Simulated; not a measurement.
# BeZn2Se3: the cost of one run

Program: an electronic-structure code. Level of theory: DFT PBE, scalar-relativistic, plane waves, PAW. These are calculated values, not measurements.

## Step 1: The structure to begin with

Symmetry: P31m, No. 157, trigonal system. The conventional cell has a = 6.659 Å, b = 6.659 Å, c = 6.319 Å, α = 90.00°, β = 90.00°, γ = 120.00°. Be (site symmetry 3) has 4 Se at 2.36 Å in its first shell of neighbours. Zn (site symmetry m) has 4 Se at 2.36 Å in its first shell of neighbours. Zn (site symmetry 3m) is surrounded by 4 Se at 2.36 Å. Se (site symmetry m) is surrounded by 2 Zn at 2.36 Å and 2 Be at 2.36 Å. Around Se (site symmetry 3) lie 3 Zn at 2.36 Å and 1 Be at 2.36 Å. Se (site symmetry 3m) is surrounded by 4 Zn at 2.36 Å.

As a file:

```cif
data_structure
_symmetry_space_group_name_H-M 'P31m'
_symmetry_Int_Tables_number 157
_cell_length_a 6.6589
_cell_length_b 6.6589
_cell_length_c 6.3192
_cell_angle_alpha 90.000
_cell_angle_beta 90.000
_cell_angle_gamma 120.000
_cell_volume 242.66
loop_
_atom_site_label
_atom_site_type_symbol
_atom_site_symmetry_multiplicity
_atom_site_Wyckoff_symbol
_atom_site_fract_x
_atom_site_fract_y
_atom_site_fract_z
_atom_site_occupancy
Be1 Be 2 b 0.66667 0.33333 0.50052 1
Zn1 Zn 3 c 0.33333 0.33333 0.00052 1
Zn2 Zn 1 a 0.00000 0.00000 0.50052 1
Se1 Se 3 c 0.33333 0.33333 0.37448 1
Se2 Se 2 b 0.66667 0.33333 0.87448 1
Se3 Se 1 a 0.00000 0.00000 0.87448 1
```

The start is an ordering of an alloy on its end members' structure types: elements ordered on the sites of the ZnSe type, Be/Zn on Zn (P31m, No. 157).

## Step 2: The guess as it stands, on a coarse mesh

input.yaml reads:

```yaml
crystal:
  lattice:
    - [6.65892082, 0.0, 0.0]
    - [-3.32946041, 5.76679459, 0.0]
    - [0.0, 0.0, 6.31920607]
  atoms:
    - { symbol: Be, position: [0.66666667, 0.33333333, 0.50052056] }
    - { symbol: Be, position: [0.33333333, 0.66666667, 0.50052056] }
    - { symbol: Zn, position: [0.33333333, 0.33333333, 0.00052056] }
    - { symbol: Zn, position: [0.0, 0.66666667, 0.00052056] }
    - { symbol: Zn, position: [0.66666667, 0.0, 0.00052056] }
    - { symbol: Zn, position: [0.0, 0.0, 0.50052056] }
    - { symbol: Se, position: [0.33333333, 0.33333333, 0.37447944] }
    - { symbol: Se, position: [0.0, 0.66666667, 0.37447944] }
    - { symbol: Se, position: [0.66666667, 0.0, 0.37447944] }
    - { symbol: Se, position: [0.66666667, 0.33333333, 0.87447944] }
    - { symbol: Se, position: [0.33333333, 0.66666667, 0.87447944] }
    - { symbol: Se, position: [0.0, 0.0, 0.87447944] }
basis:
  ecutwfc: 420
kpoints:
  mp_grid: { grid: [3, 3, 4] }
hamiltonian:
  xc: pbe
scf:
  occupations: { method: gaussian, width: 0.1 }
  lower_state_search: "off"
output:
  forces: true
  stress: true
  eigenvalues: true
```

Started as:

```console
$ dft run input.yaml --threads 1 --pin off --max-ram 2560MiB --backend cpu --events-out ev --progress --plain --runs-dir out
```

**Question.** How long does this run take on 1 thread of Intel Xeon at 2.50GHz (Skylake/Cascade Lake), shared host, and how much memory does it need?

About 43 s, with a peak of 0.56 GiB.
